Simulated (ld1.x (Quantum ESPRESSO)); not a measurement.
# How the scale of all radii shapes an ultrasoft potential for O

One potential is built and tested. Then the scale of all radii is changed, to learn what it costs or gains.

Method: ld1.x (Quantum ESPRESSO) 7.5, PBEsol, scalar-relativistic.

**1. The atom and the settings**

Typed settings, in words:

- element: oxygen (O, Z = 8)
- type: ultrasoft
- frozen core: [He]
- valence charge: 6
- reference configuration: 2s2 2p4
- partial waves: 2s (bound): rcut 0.70, rcutus 0.75 bohr; 2s channel at 2.35 Ry: rcut 0.70, rcutus 0.75 bohr; 2p (bound): rcut 1.45, rcutus 1.80 bohr; 2p channel at 2.8 Ry: rcut 1.45, rcutus 1.80 bohr
- local potential: all-electron potential smoothed inside 1.70 bohr (lloc = -1)
- core correction: a·sin(br)/r model core inside 0.50 bohr
- augmentation charge: PSQ, radius 0.80 bohr

**2. The first potential**

O.in

```
 &input
   title='O', zed=8., rel=1, dft='PBESOL', iswitch=3,
   config='[He] 2s2 2p4',
   nld=2, rlderiv=1.95, eminld=-4.0, emaxld=5.0, deld=0.02
 /
 &inputp
   pseudotype=3, tm=.true., lloc=-1, rcloc=1.70,
   nlcc=.true., rcore=0.50,
   which_augfun='PSQ', rmatch_augfun=0.80,
   file_pseudopw='O.UPF', file_wfcaegen='ae.wfc', file_wfcncgen='nc.wfc', file_beta='beta', file_chi='chi', file_wfcusgen='us.wfc'
 /
4
2S  1  0   2.00   0.00  0.70  0.75  0.0
2S  1  0   0.00   2.35  0.70  0.75  0.0
2P  2  1   4.00   0.00  1.45  1.80  0.0
2P  2  1   0.00   2.80  1.45  1.80  0.0
 &test
   configts(1)='2s2 2p4'
 /
```

Command:

```bash
$ ld1.x < O.in > O.out
```

What the program wrote to O.out (without the banner and most projector matrices):

```text
     Program LD1 v.7.5
     --------------------------- All-electron run ----------------------------

     O
     scalar relativistic calculation

     atomic number is  8.00
     dft =PBESOL   lsd =0 sic =0 latt =0  beta=0.20 tr2=1.0E-14
     Exchange-correlation= PBESOL
                           (   1   4  10   8   0   0   0)
     mesh =1095 r(mesh) =  99.04343 a.u. xmin = -7.00 dx = 0.01250
     1 Ry =  13.60569312 eV, c = 137.03599908

     n l     nl                  e(Ry)          e(Ha)          e(eV)
     1 0     1S 1( 2.00)       -37.6881       -18.8440      -512.7722
     2 0     2S 1( 2.00)        -1.7499        -0.8749       -23.8085
     2 1     2P 1( 4.00)        -0.6596        -0.3298        -8.9741

     final scf error:  7.2E-15 reached in  21 iterations

     Etot =    -149.497955 Ry,     -74.748978 Ha,   -2034.023303 eV

     Ekin =     149.220136 Ry,      74.610068 Ha,    2030.243383 eV
     Encl =    -355.466522 Ry,    -177.733261 Ha,   -4836.368412 eV
     Eh   =      72.766102 Ry,      36.383051 Ha,     990.033250 eV
     Exc  =     -16.017671 Ry,      -8.008836 Ha,    -217.931523 eV

     normalization and overlap integrals

     s(1S/1S) =  1.000000  <r> =   0.1999  <r2> =    0.0540  r(max) =   0.1298
     s(2S/2S) =  1.000000  <r> =   1.1424  <r2> =    1.5888  r(max) =   0.8677
     s(2P/2P) =  1.000000  <r> =   1.2653  <r2> =    2.1329  r(max) =   0.8151

     ------------------------ End of All-electron run ------------------------

     --------------------- Generating US pseudopotential ---------------------

      Generating local potential from pseudized AE potential:
      Matching radius rcloc =   1.7000

      Local pseudo, rcloc= 1.683 Estimated cut-off energy=     8.72 Ry

      Computing core charge for nlcc:

       r > 0.50 : true rho core
       r < 0.50 : rho core = a sin(br)/r    a=   2.35  b=   5.42

      Integrated core pseudo-charge :   0.28
      Wfc-us  2S rcutus= 0.756  Estimated cut-off energy=    75.13 Ry
      Wfc-us  2S rcutus= 0.756  Estimated cut-off energy=    81.71 Ry
      Wfc-us  2P rcutus= 1.814  Estimated cut-off energy=    24.29 Ry
      Wfc-us  2P rcutus= 1.814  Estimated cut-off energy=    20.68 Ry

     Q pseudized with Bessel functions
     Expected ecutrho=     379.0626 due to l1=  1   l2=  1

     ------------------- End of pseudopotential generation -------------------

     [... the all-electron block is printed once more ...]


     Computing logarithmic derivative in   1.94318
     Computing logarithmic derivative in   1.94318
     Computing the partial wave expansion
     R is outside the sphere for l=    0 j= 0.00
     R is outside the sphere for l=    0 j= 0.00
     R is outside the sphere for l=    1 j= 0.00
     R is outside the sphere for l=    1 j= 0.00

     ---------------------- Testing the pseudopotential ----------------------

     O
     scalar relativistic calculation

     atomic number is  8.00   valence charge is  6.00
     dft =PBESOL   lsd =0 sic =0 latt =0  beta=0.20 tr2=1.0E-14
     mesh =1095 r(mesh) =  99.04343 xmin = -7.00 dx = 0.01250

     n l     nl             e AE (Ry)        e PS (Ry)    De AE-PS (Ry)
     1 0     2S   1( 2.00)       -1.74989       -1.74989        0.00000
     2 1     2P   1( 4.00)       -0.65958       -0.65958        0.00000

     eps = 1.9E-15  iter =  3

     Etot =    -149.497955 Ry,     -74.748978 Ha,   -2034.023303 eV
     Etotps =   -31.951189 Ry,     -15.975594 Ha,    -434.718069 eV

     Ekin =      10.284138 Ry,       5.142069 Ha,     139.922829 eV
     Encl =     -63.114512 Ry,     -31.557256 Ha,    -858.716688 eV
     Ehrt =      27.291536 Ry,      13.645768 Ha,     371.320259 eV
     Ecxc =      -6.971065 Ry,      -3.485532 Ha,     -94.846169 eV
     (Ecc =      -0.362142 Ry,      -0.181071 Ha,      -4.927197 eV)
     Epseu=       0.558715 Ry,       0.279357 Ha,       7.601700 eV

     ---------------------- End of pseudopotential test ----------------------
```

It took 0.95 s on 1 thread, shared host. (Generation and the later configuration tests together.)

Partial waves on a coarse radial grid (AE all-electron, PS pseudo):

| r (bohr) | 2s AE | 2s PS |
| --- | --- | --- |
| 0.090 | -0.4174 | 0.1139 |
| 0.180 | -0.3019 | 0.2326 |
| 0.270 | -0.0218 | 0.3586 |
| 0.360 | 0.2713 | 0.4902 |
| 0.450 | 0.5204 | 0.6216 |
| 0.540 | 0.7094 | 0.7436 |
| 0.630 | 0.8390 | 0.8453 |
| 0.720 | 0.9173 | 0.9174 |
| 0.810 | 0.9542 | 0.9542 |
| 0.900 | 0.9597 | 0.9597 |
| 0.990 | 0.9422 | 0.9422 |
| 1.080 | 0.9086 | 0.9086 |
| 1.170 | 0.8645 | 0.8645 |
| 1.260 | 0.8138 | 0.8138 |
| 1.350 | 0.7597 | 0.7597 |
| 1.440 | 0.7045 | 0.7045 |
| 1.530 | 0.6496 | 0.6496 |
| 1.620 | 0.5963 | 0.5963 |
| 1.710 | 0.5454 | 0.5454 |
| 1.800 | 0.4971 | 0.4971 |
| 1.890 | 0.4519 | 0.4519 |
| 1.980 | 0.4098 | 0.4098 |
| 2.070 | 0.3709 | 0.3709 |
| 2.160 | 0.3350 | 0.3350 |
| 2.250 | 0.3022 | 0.3022 |
| 2.340 | 0.2722 | 0.2722 |

**3. Transferability test**

O.test.in

```
 &input
   title='O', zed=8., rel=1, dft='PBESOL', iswitch=2,
   config='[He] 2s2 2p4'
 /
 &test
   file_pseudo='O.UPF', nconf=8,
   configts(1)='2s2 2p4',
   configts(2)='2s2 2p3',
   configts(3)='2s2 2p2',
   configts(4)='2s2 2p1',
   configts(5)='2s1 2p5',
   configts(6)='2s2 2p4.3',
   configts(7)='2s2 2p0',
   configts(8)='2s0 2p6'
 /
```

Command:

```bash
$ ld1.x < O.test.in > O.test.out
```

O.test.out, the pseudopotential blocks:

```text
     ---------------------- Testing the pseudopotential ----------------------

     O
     scalar relativistic calculation

     atomic number is  8.00   valence charge is  6.00
     dft =PBESOL   lsd =0 sic =0 latt =0  beta=0.20 tr2=1.0E-14
     mesh =1095 r(mesh) =  99.04343 xmin = -7.00 dx = 0.01250

     n l     nl             e AE (Ry)        e PS (Ry)    De AE-PS (Ry)
     1 0     2S   1( 2.00)       -1.74989       -1.74989        0.00000
     2 1     2P   1( 4.00)       -0.65958       -0.65958        0.00000

     eps = 1.9E-15  iter =  3

     Etot =    -149.497955 Ry,     -74.748978 Ha,   -2034.023303 eV
     Etotps =   -31.951189 Ry,     -15.975594 Ha,    -434.718069 eV

     Ekin =      10.284138 Ry,       5.142069 Ha,     139.922829 eV
     Encl =     -63.114512 Ry,     -31.557256 Ha,    -858.716688 eV
     Ehrt =      27.291536 Ry,      13.645768 Ha,     371.320259 eV
     Ecxc =      -6.971065 Ry,      -3.485532 Ha,     -94.846169 eV
     (Ecc =      -0.362142 Ry,      -0.181071 Ha,      -4.927197 eV)
     Epseu=       0.558715 Ry,       0.279357 Ha,       7.601700 eV

     ---------------------- End of pseudopotential test ----------------------

     ---------------------- Testing the pseudopotential ----------------------

     O
     [...]
     n l     nl             e AE (Ry)        e PS (Ry)    De AE-PS (Ry)
     1 0     2S   1( 2.00)       -2.90197       -2.90148       -0.00049
     2 1     2P   1( 3.00)       -1.79058       -1.79093        0.00035

     eps = 5.9E-15  iter =  9

     Etot =    -148.295550 Ry,     -74.147775 Ha,   -2017.663744 eV
     Etotps =   -30.748583 Ry,     -15.374291 Ha,    -418.355779 eV
     dEtot_ae =       1.202405 Ry
     dEtot_ps =       1.202606 Ry,   Delta E=      -0.000201 Ry

     [...]
     ---------------------- End of pseudopotential test ----------------------

     ---------------------- Testing the pseudopotential ----------------------

     O
     [...]
     n l     nl             e AE (Ry)        e PS (Ry)    De AE-PS (Ry)
     1 0     2S   1( 2.00)       -4.27257       -4.27186       -0.00071
     2 1     2P   1( 2.00)       -3.16857       -3.17120        0.00263

     eps = 1.5E-16  iter =  7

     Etot =    -145.834981 Ry,     -72.917491 Ha,   -1984.186004 eV
     Etotps =   -28.286695 Ry,     -14.143347 Ha,    -384.860085 eV
     dEtot_ae =       3.662974 Ry
     dEtot_ps =       3.664494 Ry,   Delta E=      -0.001520 Ry

     [...]
     ---------------------- End of pseudopotential test ----------------------

     ---------------------- Testing the pseudopotential ----------------------

     O
     [...]
     n l     nl             e AE (Ry)        e PS (Ry)    De AE-PS (Ry)
     1 0     2S   1( 2.00)       -5.82339       -5.82287       -0.00052
     2 1     2P   1( 1.00)       -4.75965       -4.76581        0.00616  !

     eps = 2.0E-15  iter =  7

     Etot =    -141.887600 Ry,     -70.943800 Ha,   -1930.479141 eV
     Etotps =   -24.334601 Ry,     -12.167300 Ha,    -331.089112 eV
     dEtot_ae =       7.610356 Ry
     dEtot_ps =       7.616588 Ry,   Delta E=      -0.006232 Ry

     [...]
     ---------------------- End of pseudopotential test ----------------------

     ---------------------- Testing the pseudopotential ----------------------

     O
     [...]
     n l     nl             e AE (Ry)        e PS (Ry)    De AE-PS (Ry)
     1 0     2S   1( 1.00)       -1.78405       -1.78464        0.00059
     2 1     2P   1( 5.00)       -0.69081       -0.69071       -0.00010

     eps = 6.5E-16  iter =  7

     Etot =    -148.406165 Ry,     -74.203082 Ha,   -2019.168736 eV
     Etotps =   -30.859054 Ry,     -15.429527 Ha,    -419.858818 eV
     dEtot_ae =       1.091791 Ry
     dEtot_ps =       1.092135 Ry,   Delta E=      -0.000344 Ry

     [...]
     ---------------------- End of pseudopotential test ----------------------

     ---------------------- Testing the pseudopotential ----------------------

     O
     [...]
     n l     nl             e AE (Ry)        e PS (Ry)    De AE-PS (Ry)
     1 0     2S   1( 2.00)       -1.45769       -1.45761       -0.00007
     2 1     2P   1( 4.30)       -0.37777       -0.37765       -0.00012

     eps = 2.0E-15  iter =  9

     Etot =    -149.652787 Ry,     -74.826394 Ha,   -2036.129901 eV
     Etotps =   -32.106017 Ry,     -16.053009 Ha,    -436.824615 eV
     dEtot_ae =      -0.154832 Ry
     dEtot_ps =      -0.154828 Ry,   Delta E=      -0.000004 Ry

     [...]
     ---------------------- End of pseudopotential test ----------------------
```

2 tests gave no usable energy difference (2s2 2p0; 2s0 2p6); the test run stopped with "negative rho".

Excitation and ionisation energies from 2s2 2p4, with the error of the potential. The frozen-core shift comes from a second all-electron run, not shown, with the core orbitals held at their reference shape; it is that run's ΔE less the relaxed one.

```csv
valence configuration,charge,ΔE all-electron (eV),error AE − PS (meV),frozen-core shift (meV)
2s2 2p3,+1,16.360,-2.7,+0.1
2s2 2p2,+2,49.837,-21,+1.4
2s2 2p1,+3,103.544,-85,+7.6
2s1 2p5,0,14.855,-4.7,+0.4
2s2 2p4.3,-0.3,-2.107,-0.1,0.0
```

**4. Scattering by logarithmic derivatives**

Taken from the files of the generation run. The phase is arctan(r·u′/u) with u = r·R, unwrapped, with energies in Ry. A pole is an energy at which the radial function vanishes at the test radius. The pseudo phase is shifted by a multiple of π to meet the all-electron one at the reference energy. Levels narrower than the energy grid can be missing from the poles. The last column is the largest difference on the grid between −1 and +1 Ry.

| channel | radius (bohr) | reference (Ry) | poles AE | poles PS | window around the reference with phases within 0.05 rad (Ry) | largest difference near zero (rad) |
| --- | --- | --- | --- | --- | --- | --- |
| s | 1.94 | -1.75 | -1.19 | -1.19 | the whole range | 0.000 |
| p | 1.94 | -0.66 | -0.03 | -0.03 | the whole range | 0.004 |

Phases (rad) along the scan:

| E (Ry) | p AE | p PS | s AE | s PS |
| --- | --- | --- | --- | --- |
| -4.00 | 1.299 | 1.303 | 1.250 | 1.250 |
| -3.52 | 1.276 | 1.281 | 1.202 | 1.203 |
| -3.04 | 1.246 | 1.251 | 1.119 | 1.119 |
| -2.56 | 1.203 | 1.209 | 0.914 | 0.914 |
| -2.08 | 1.133 | 1.139 | -0.059 | -0.059 |
| -1.60 | 0.991 | 0.998 | -1.328 | -1.328 |
| -1.12 | 0.519 | 0.527 | -1.593 | -1.593 |
| -0.64 | -0.988 | -0.988 | -1.701 | -1.701 |
| -0.16 | -1.514 | -1.512 | -1.772 | -1.772 |
| 0.32 | -1.681 | -1.677 | -1.835 | -1.835 |
| 0.80 | -1.780 | -1.777 | -1.902 | -1.902 |
| 1.28 | -1.868 | -1.865 | -1.985 | -1.985 |
| 1.76 | -1.970 | -1.967 | -2.103 | -2.103 |
| 2.24 | -2.112 | -2.111 | -2.291 | -2.291 |
| 2.72 | -2.353 | -2.353 | -2.625 | -2.625 |
| 3.20 | -2.808 | -2.805 | -3.179 | -3.179 |
| 3.68 | -3.485 | -3.466 | -3.752 | -3.752 |
| 4.16 | -3.994 | -3.967 | -4.107 | -4.107 |
| 4.64 | -4.260 | -4.232 | -4.304 | -4.303 |

(Continued in part 2 of 2.)
